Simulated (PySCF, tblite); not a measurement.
# C6H16BP: geometry, infrared bands and NMR shifts

What infrared bands and NMR shifts should C6H16BP (`[BH3-][P@@H+]1C[C@@H](C)C[C@@H]1C`) show?

Programs: tblite 0.8.0 and PySCF 2.14.0, with density-fitted response routines of our own. Each step states its level of theory. These are calculated values for one molecule in the gas phase, unless marked as measured. Atoms are numbered from 0 throughout.

### Step 1. Starting geometry

24 atoms, charge 0, multiplicity 1; geometry from: force field or distance geometry start.

Bonds of the start (Å): B0–P1 1.88, P1–C2 1.82, C2–C3 1.50, C3–C4 1.53, C3–C5 1.47, C5–C6 1.51, C6–C7 1.50, C6–P1 1.80, B0–H8 1.20, B0–H9 1.18, B0–H10 1.19, P1–H11 1.40, C2–H12 1.13, C2–H13 1.09, C3–H14 1.11, C4–H15 1.11, C4–H16 1.11, C4–H17 1.12, C5–H18 1.11, C5–H19 1.10, C6–H20 1.12, C7–H21 1.10, C7–H22 1.13, C7–H23 1.12.

### Step 2. Relaxing the molecule with GFN2-xTB

The job: settings as JSON, then the geometry in Å.

```
{"job": {"kind": "relax", "xc": "GFN2-xTB", "basis": "xTB"}, "charge": 0, "multiplicity": 1}
B      2.360800    -1.103400    -0.330400
P      1.063700    -0.325300     0.784300
C     -0.444700    -1.339100     0.845900
C     -1.316100    -0.723200    -0.214200
C     -2.643400    -0.356400     0.441200
C     -0.681300     0.434900    -0.854500
C      0.257600     1.132200     0.093800
C      1.197200     2.107100    -0.541100
H      1.874600    -1.988400    -0.973300
H      2.831700    -0.291800    -1.041200
H      3.229500    -1.592200     0.322400
H      1.519300    -0.169900     2.097600
H     -0.926200    -1.097900     1.842800
H     -0.214300    -2.398200     0.724900
H     -1.565600    -1.517200    -0.950400
H     -3.212700     0.364400    -0.188800
H     -2.447500     0.054600     1.455900
H     -3.209900    -1.316300     0.568200
H     -1.480600     1.141600    -1.171200
H     -0.098000     0.176800    -1.752500
H     -0.289300     1.634400     0.932400
H      1.738200     1.683100    -1.404400
H      1.885500     2.559900     0.226400
H      0.559800     2.950100    -0.906300
```

Launch:

```bash
$ OMP_NUM_THREADS=1 python probes_run.py task.json out
```

The driver reads the jobs from task.json and runs them one after another.

Output:

```text
step      E/eV     max force
  0    -673.29473    2.633
  1    -673.64772    1.114
  2    -673.76411    0.886
  3    -673.85919    0.627
  4    -673.90554    0.468
  5    -673.93358    0.315
  6    -673.95086    0.263
  7    -673.97037    0.343
  8    -673.98807    0.295
  9    -674.00204    0.270
 10    -674.01086    0.175
 11    -674.01707    0.166
 12    -674.02203    0.138
 13    -674.02626    0.141
 14    -674.03037    0.133
 15    -674.03463    0.179
 16    -674.03832    0.143
 17    -674.04077    0.087
 18    -674.04239    0.086
 19    -674.04409    0.113
 20    -674.04646    0.144
 21    -674.04976    0.126
 22    -674.05405    0.146
 23    -674.05905    0.186
 24    -674.06428    0.185
 25    -674.06906    0.170
 26    -674.07331    0.140
 27    -674.07786    0.145
 28    -674.08307    0.165
 29    -674.08837    0.203
 30    -674.09295    0.161
 31    -674.09649    0.172
 32    -674.09719    0.311
 33    -674.10181    0.105
 34    -674.10396    0.084
 35    -674.10723    0.095
 36    -674.10933    0.123
 37    -674.11216    0.142
 38    -674.11440    0.101
 39    -674.11667    0.077
 40    -674.11763    0.085
 41    -674.11895    0.083
 42    -674.12004    0.072
 43    -674.12118    0.068
 44    -674.12230    0.072
 45    -674.12365    0.092
 46    -674.12528    0.094
 47    -674.12732    0.090
 48    -674.12952    0.095
 49    -674.13174    0.121
 50    -674.13360    0.100
 51    -674.13593    0.099
 52    -674.13959    0.112
 53    -674.14315    0.126
 54    -674.14645    0.129
 55    -674.14898    0.092
 56    -674.15074    0.175
 57    -674.15282    0.096
 58    -674.15504    0.103
 59    -674.15729    0.092
 60    -674.15829    0.090
 61    -674.15930    0.066
 62    -674.15999    0.063
 63    -674.16064    0.061
 64    -674.16125    0.043
 65    -674.16188    0.049
 66    -674.16246    0.053
 67    -674.16301    0.051
 68    -674.16360    0.042
 69    -674.16421    0.039
 70    -674.16471    0.046
 71    -674.16525    0.054
 72    -674.16572    0.049
 73    -674.16610    0.036
 74    -674.16649    0.033
 75    -674.16693    0.038
 76    -674.16736    0.051
 77    -674.16783    0.054
 78    -674.16838    0.052
 79    -674.16905    0.042
 80    -674.16998    0.057
 81    -674.17121    0.069
 82    -674.17265    0.079
 83    -674.17427    0.090
 84    -674.17646    0.108
 85    -674.17873    0.090
 86    -674.18027    0.126
 87    -674.18159    0.075
 88    -674.18261    0.077
 89    -674.18412    0.098
 90    -674.18594    0.099
 91    -674.18780    0.106
 92    -674.18952    0.114
 93    -674.19162    0.103
 94    -674.19418    0.109
 95    -674.19713    0.159
 96    -674.19915    0.121
 97    -674.20229    0.103
 98    -674.20677    0.150
 99    -674.21211    0.164
100    -674.21724    0.230
101    -674.22264    0.142
102    -674.22653    0.129
103    -674.23029    0.129
104    -674.23235    0.103
105    -674.23578    0.113
106    -674.23784    0.093
107    -674.23936    0.086
108    -674.24166    0.071
109    -674.24354    0.084
110    -674.24489    0.079
111    -674.24587    0.071
112    -674.24676    0.070
113    -674.24793    0.094
114    -674.24936    0.082
115    -674.25088    0.073
116    -674.25202    0.058
117    -674.25317    0.068
118    -674.25462    0.084
119    -674.25653    0.090
120    -674.25851    0.078
121    -674.26007    0.073
122    -674.26120    0.064
123    -674.26212    0.060
124    -674.26299    0.054
125    -674.26364    0.050
126    -674.26405    0.042
127    -674.26441    0.037
128    -674.26486    0.038
129    -674.26536    0.045
130    -674.26577    0.041
131    -674.26610    0.032
132    -674.26641    0.031
133    -674.26671    0.047
134    -674.26701    0.052
135    -674.26730    0.041
136    -674.26756    0.031
137    -674.26779    0.032
138    -674.26802    0.035
139    -674.26828    0.040
140    -674.26862    0.047
141    -674.26905    0.048
142    -674.26953    0.045
143    -674.26998    0.047
144    -674.27038    0.048
145    -674.27077    0.047
146    -674.27116    0.044
147    -674.27153    0.043
148    -674.27189    0.048
149    -674.27225    0.043
150    -674.27265    0.042
151    -674.27305    0.044
152    -674.27339    0.052
153    -674.27365    0.041
154    -674.27388    0.031
155    -674.27410    0.036
156    -674.27432    0.037
157    -674.27448    0.032
158    -674.27457    0.021
159    -674.27463    0.018
160    -674.27468    0.014
161    -674.27472    0.014
162    -674.27475    0.013
163    -674.27479    0.015
164    -674.27482    0.016
165    -674.27487    0.017
166    -674.27493    0.016
167    -674.27499    0.017
168    -674.27504    0.015
169    -674.27509    0.014
170    -674.27513    0.015
171    -674.27517    0.016
172    -674.27521    0.013
173    -674.27524    0.012
174    -674.27526    0.011
175    -674.27529    0.011
176    -674.27532    0.009
```

Step by step: (not every step is listed)

```
step  energy from step 0 (eV)  largest force (eV/Å)
   0                   0.0000                2.6329
   1                  -0.3530                1.1139
   2                  -0.4694                0.8864
   3                  -0.5645                0.6268
   4                  -0.6108                0.4682
   5                  -0.6389                0.3150
   6                  -0.6561                0.2628
   7                  -0.6756                0.3429
   8                  -0.6933                0.2949
  24                  -0.7696                0.1850
  40                  -0.8229                0.0853
  56                  -0.8560                0.1754
  72                  -0.8710                0.0492
  88                  -0.8879                0.0767
 104                  -0.9376                0.1028
 120                  -0.9638                0.0775
 136                  -0.9728                0.0311
 152                  -0.9787                0.0516
 168                  -0.9803                0.0148
 171                  -0.9804                0.0162
 172                  -0.9805                0.0135
 173                  -0.9805                0.0121
 174                  -0.9805                0.0112
 175                  -0.9806                0.0114
 176                  -0.9806                0.0090
```

Distances of close pairs at the start and the end, largest changes first:

```
  bond  before (Å)  after (Å)  change (Å)
 P1–C6       1.803      1.869      +0.066
 C3–C5       1.468      1.531      +0.063
C2–H12       1.133      1.091      -0.042
C7–H22       1.126      1.088      -0.038
C4–H17       1.122      1.088      -0.034
 B0–P1       1.879      1.912      +0.033
C7–H23       1.118      1.089      -0.029
 C5–C6       1.506      1.534      +0.028
```

The next job starts from the end point, and lists it.

### Step 3. Vibrational analysis with GFN2-xTB

The job: settings as JSON, then the geometry in Å.

```
{"job": {"kind": "ir", "xc": "GFN2-xTB", "basis": "xTB"}, "charge": 0, "multiplicity": 1}
B      2.729444    -0.920527     0.277156
P      0.946418    -0.373460     0.699209
C     -0.397954    -1.534998     0.213763
C     -1.593860    -0.679973    -0.216039
C     -2.422457    -0.247017     0.988567
C     -0.996671     0.517230    -0.959680
C      0.146765     1.102911    -0.121590
C      1.144745     1.892604    -0.958863
H      2.703452    -1.078739    -0.906535
H      3.453400    -0.044776     0.629814
H      2.875979    -1.937523     0.882756
H      0.605500    -0.125286     2.032551
H     -0.638357    -2.224954     1.023963
H     -0.018113    -2.123554    -0.626878
H     -2.238181    -1.250653    -0.893627
H     -3.213928     0.433546     0.682366
H     -1.798486     0.255238     1.724266
H     -2.881605    -1.110866     1.464158
H     -1.755011     1.273721    -1.167683
H     -0.593599     0.172398    -1.914950
H     -0.258207     1.759091     0.655669
H      1.628077     1.243800    -1.685984
H      1.918110     2.321275    -0.324901
H      0.642804     2.700277    -1.489952
```

Output:

```text
mode    cm-1     km/mol
  1      56.1      3.75
  2     126.0      4.97
  3     139.2      1.96
  4     171.2      0.38
  5     189.4      0.10
  6     200.7      0.29
  7     214.4      0.00
  8     267.1      0.16
  9     326.7      0.65
 10     359.9      0.29
 11     400.2      1.11
 12     424.4      2.99
 13     548.7      2.38
 14     612.8      8.54
 15     654.4     13.99
 16     692.7     44.44
 17     723.0     15.87
 18     764.1      8.49
 19     789.0      6.32
 20     859.6     40.41
 21     861.5      7.93
 22     902.6    100.89
 23     913.7     13.62
 24     936.8      3.86
 25     986.3      6.64
 26    1012.5      9.39
 27    1031.7      3.43
 28    1045.0      0.46
 29    1071.3     16.27
 30    1083.6    151.43
 31    1113.2      1.10
 32    1118.4      0.50
 33    1152.4      1.49
 34    1202.6     35.03
 35    1204.5     28.86
 36    1209.7     11.01
 37    1220.0      9.45
 38    1250.0      4.43
 39    1269.3      0.72
 40    1285.8      3.23
 41    1325.8      1.52
 42    1338.6      4.75
 43    1410.6      2.07
 44    1413.1      8.70
 45    1436.3      2.99
 46    1480.8      1.14
 47    1488.4      3.21
 48    1493.3      5.49
 49    1495.8      1.58
 50    1504.0      3.20
 51    2237.0    298.99
 52    2405.8    159.13
 53    2428.9    163.68
 54    2454.7    160.98
 55    2918.3     21.57
 56    2928.1     46.96
 57    2944.4     15.61
 58    2969.4     43.70
 59    2976.6     10.71
 60    2986.3     34.90
 61    3015.5     43.79
 62    3030.9     12.51
 63    3031.7     47.21
 64    3033.4     47.07
 65    3037.7      7.87
 66    3040.3     25.69
```

Which atoms move in the most intense modes:

```
cm⁻¹  km/mol                                atoms
 903   100.9                             H11 44 %
1084   151.4  H8 27 %, H9 26 %, H10 25 %, B0 16 %
2237   299.0                             H11 97 %
2406   159.1                              H8 88 %
2429   163.7                             H10 87 %
2455   161.0                              H9 91 %
3032    47.2                   H17 43 %, H16 35 %
3033    47.1                   H15 52 %, H16 34 %
```

### Step 4. Shielding tensors: PBE0/pcSseg-1

Same as in step 3 but for these lines:

```diff
@@ -1,2 +1,2 @@
-{"job": {"kind": "ir", "xc": "GFN2-xTB", "basis": "xTB"}, "charge": 0, "multiplicity": 1}
+{"job": {"kind": "nmr", "xc": "PBE0", "basis": "pcSseg-1"}, "charge": 0, "multiplicity": 1}
 B      2.729444    -0.920527     0.277156
```

Level: GIAO PBE0/pcSseg-1 NMR shielding, non-relativistic, gas phase.

Output:

```text
coarse grid: 19152 points
cycle   1  E = -603.8303635376  dE =  7.767e-01  |g| = 5.237e-01  |ddm| = 4.160e+00
cycle   2  E = -603.8324484234  dE = -2.085e-03  |g| = 5.286e-01  |ddm| = 1.186e+00
cycle   3  E = -603.9148085833  dE = -8.236e-02  |g| = 3.801e-02  |ddm| = 5.922e-01
cycle   4  E = -603.9150759876  dE = -2.674e-04  |g| = 2.253e-02  |ddm| = 8.418e-02
cycle   5  E = -603.9152196871  dE = -1.437e-04  |g| = 5.631e-03  |ddm| = 3.260e-02
cycle   6  E = -603.9152275269  dE = -7.840e-06  |g| = 1.193e-03  |ddm| = 6.912e-03
final grid: 176336 points
cycle   7  E = -603.9655730509  dE = -7.041e-05  |g| = 9.743e-03  |ddm| = 4.636e-02
cycle   8  E = -603.9655660298  dE =  7.021e-06  |g| = 1.112e-02  |ddm| = 1.824e-02
cycle   9  E = -603.9655980684  dE = -3.204e-05  |g| = 9.910e-04  |ddm| = 1.046e-02
cycle  10  E = -603.9655983197  dE = -2.513e-07  |g| = 2.757e-04  |ddm| = 1.503e-03
cycle  11  E = -603.9655983394  dE = -1.969e-08  |g| = 5.527e-05  |ddm| = 3.122e-04
cycle  12  E = -603.9655983402  dE = -7.838e-10  |g| = 1.325e-05  |ddm| = 8.237e-05
converged SCF energy = -603.9655983402

GIAO shielding tensors (ppm)
atom      isotropic    diamagn.    paramagn.     s11        s22        s33       span
  0 B      153.303     189.029     -35.725    149.195    152.999    157.717      8.522
  1 P      347.322     968.055    -620.733    237.583    382.592    421.792    184.209
  2 C      152.523     256.398    -103.875    125.796    151.934    179.837     54.040
  3 C      148.624     250.185    -101.561    128.424    155.702    161.745     33.321
  4 C      164.993     249.408     -84.415    141.035    166.240    187.705     46.670
  5 C      139.479     250.528    -111.049    109.557    145.166    163.713     54.157
  6 C      157.078     255.595     -98.517    129.034    166.740    175.461     46.427
  7 C      169.661     245.268     -75.607    160.235    164.644    184.103     23.867
  8 H       31.096      29.636       1.460     27.488     30.074     35.725      8.237
  9 H       30.993      28.853       2.140     27.052     29.277     36.650      9.597
 10 H       30.895      28.603       2.293     26.789     29.305     36.591      9.803
 11 H       26.803      31.748      -4.946     23.053     24.602     32.753      9.700
 12 H       29.936      32.726      -2.790     25.123     28.126     36.559     11.437
 13 H       29.801      33.185      -3.385     24.528     28.515     36.359     11.831
 14 H       29.303      32.554      -3.251     25.034     26.301     36.574     11.540
 15 H       30.811      30.362       0.449     25.844     28.148     38.440     12.596
 16 H       30.685      32.109      -1.424     25.766     31.267     35.022      9.256
 17 H       30.643      30.047       0.597     25.887     27.839     38.204     12.317
 18 H       29.829      33.161      -3.333     25.069     28.270     36.147     11.078
 19 H       30.242      33.786      -3.544     25.713     29.334     35.678      9.965
 20 H       29.283      34.114      -4.831     24.907     28.051     34.891      9.984
 21 H       30.411      30.240       0.172     25.724     29.780     35.730     10.005
 22 H       30.206      29.297       0.908     25.089     27.850     37.677     12.588
 23 H       30.472      29.087       1.385     25.043     28.194     38.179     13.135
```

Run time: 3 min. Hardware: 1 thread, shared host.

The references, computed at this level on geometries of the same kind, shield at (ppm): ¹H TMS 31.72, ¹³C TMS 186.9, ³¹P H3PO4 318.4, ¹¹B BF3·OEt2 100.1. Their shielding less the atom's gives the shift. The references are single molecules in the gas phase, so shifts against H2O, NH3, PH3, H3PO4 or CFCl3 are not on the usual liquid scales and can be off by tens of ppm. Atoms listed in one row are averaged.

```
        atoms                                                      environment  σ (ppm)  δ (ppm)  δ scaled to CDCl3
           C5                                                sp3 CH2 in a ring    139.5     47.4               44.4
           C3                                                 sp3 CH in a ring    148.6     38.3               35.5
           C2                                              sp3 CH2 bonded to P    152.5     34.4               31.7
           C6                                               sp3 CH bonded to P    157.1     29.8               27.2
           C4                                                    methyl carbon    165.0     21.9               19.5
           C7                                                    methyl carbon    169.7     17.3               14.9
          H11  hydrogen on a phosphorus bonded to 2 C, B, in a 5-membered ring    26.80     4.91                  –
          H20                                hydrogen on an sp3 CH bonded to P    29.28     2.43               2.40
          H14                                  hydrogen on an sp3 CH in a ring    29.30     2.41               2.38
          H13                               hydrogen on an sp3 CH2 bonded to P    29.80     1.92               1.91
          H18                                 hydrogen on an sp3 CH2 in a ring    29.83     1.89               1.89
          H12                               hydrogen on an sp3 CH2 bonded to P    29.94     1.78               1.78
          H19                                 hydrogen on an sp3 CH2 in a ring    30.24     1.48               1.50
H21, H22, H23                                      hydrogen on a methyl carbon    30.36     1.35               1.38
H15, H16, H17                                      hydrogen on a methyl carbon    30.71     1.00               1.05
  H8, H9, H10                                  hydrogen on a boron bonded to P    30.99     0.72                  –
           B0                                           boron bonded to P, 3 H    153.3    -53.2                  –
           P1             phosphorus bonded to 2 C, B, H, in a 5-membered ring    347.3    -28.9                  –
```

The scaled column applies a straight-line fit of computed shieldings to shifts measured in CDCl3 (root-mean-square error 0.16 ppm for H, 1.9 ppm for C).

Charges from the same density, by scheme (e):

```
atoms  Mulliken    IAO  Hirshfeld  ESP fit
   B0     -0.20  -0.68      -0.16    -0.31
   P1      0.35   0.87       0.35     0.40
   C2     -0.36  -0.46      -0.10    -0.36
   C3     -0.34  -0.10      -0.02     0.34
   C4     -0.21  -0.42      -0.12    -0.46
   C5     -0.10  -0.26      -0.07    -0.36
   C6     -0.56  -0.28      -0.05     0.30
   C7     -0.18  -0.41      -0.12    -0.55
```

Mayer bond orders: B0–P1 0.86, P1–C2 0.95, C2–C3 0.99, C3–C4 1.01, C3–C5 1.01, C5–C6 0.96, C6–C7 1.04, C6–P1 0.90.

Ring of atoms P1, C2, C3, C5, C6: NICS(0) -6.3, NICS(1) -4.2, NICS(1)zz -4.3 ppm (means of both faces).

The fields below are evaluated on a grid from the run's orbitals.

Frontier orbitals at PBE0/pcSseg-1, with the share of their density that lies nearest to each atom:

```
orbital  energy (eV)                           lies on
   HOMO        -8.10  H9, H10 about 31 % each; B0 16 %
   LUMO         0.30       H11 23 %; P1 17 %; H20 12 %
```

ELF in a plane through or near 6 of the atoms.

Ten even steps from ' ' (0.00) to '@' (1.00):
```
                                                        
                                                        
                                                        
                  ::##%%##..                            
                  ==@@@@%%::                            
            ..++++++##%%++        ..                    
            ++@@@@@@--++++--::    ::      ....          
            ::%%@@%%++%%##==**--..    ..%%@@@@**        
                ::::::**::::====    ..**@@@@@@@@..      
        ::--::      ::##@@%%==..  ::++++%%@@@@**        
      ==@@@@@@##--++**..::==--    ==**--::**==..        
      ##@@@@@@@@++%%****##..**::....--**@@@@@@##..      
      ==%%@@@@**..++@@--..++**--::    ++@@@@@@@@..      
        ..--==##%%**====--::::**%%**    **@@@@==        
          ::%%@@@@@@==      ..%%@@@@::                  
          --@@@@@@@@**        ==##++                    
            ==%%%%##::                                  
                                                        
                                                        
                                                        
```
The map spans 11.8 Å across and 11.0 Å up, centred on the molecule. Atoms in the plane (x, y in Å): P1 (-0.8, -0.8), C4 (2.6, -0.2), C6 (-0.3, 1.0), H9 (-3.3, -0.9), H15 (3.2, 0.7), H17 (3.2, -1.1).

On the surface of density 0.002 e/bohr³ the electrostatic potential runs from -1.50 to 1.07 V.

### Step 5. Results

```
                                                              quantity                                                           value
                             strongest single infrared mode (GFN2-xTB)                                           2237 cm⁻¹, 299 km/mol
                                          zero-point energy (GFN2-xTB)                                                  129.0 kcal/mol
                                ¹³C shifts against TMS (PBE0/pcSseg-1)                          47.4, 38.3, 34.4, 29.8, 21.9, 17.3 ppm
¹H shifts against TMS (PBE0/pcSseg-1, means over atoms taken as alike)  4.91, 2.43, 2.41, 1.92, 1.89, 1.78, 1.48, 1.35, 1.00, 0.72 ppm
                           ¹¹B shifts against BF3·OEt2 (PBE0/pcSseg-1)                                                       -53.2 ppm
                              ³¹P shifts against H3PO4 (PBE0/pcSseg-1)                                                       -28.9 ppm
                                 surface potential, least and greatest                                              -1.50 V and 1.07 V
```

**Reading.** The optimisation took 176 steps and gained 0.981 eV; among the close pairs (by a distance rule), P1–C6 changed most, from 1.803 to 1.869 Å. No mode is imaginary among the 66: a minimum at this level. The strongest single mode, at 2237 cm⁻¹, moves mainly H11. Unscaled tight-binding wavenumbers are off by several per cent, some by more. Its intensities can rank the bands wrongly. At PBE0/pcSseg-1: The widest tensor belongs to P1: span 184 ppm, with a paramagnetic part of -621 ppm.
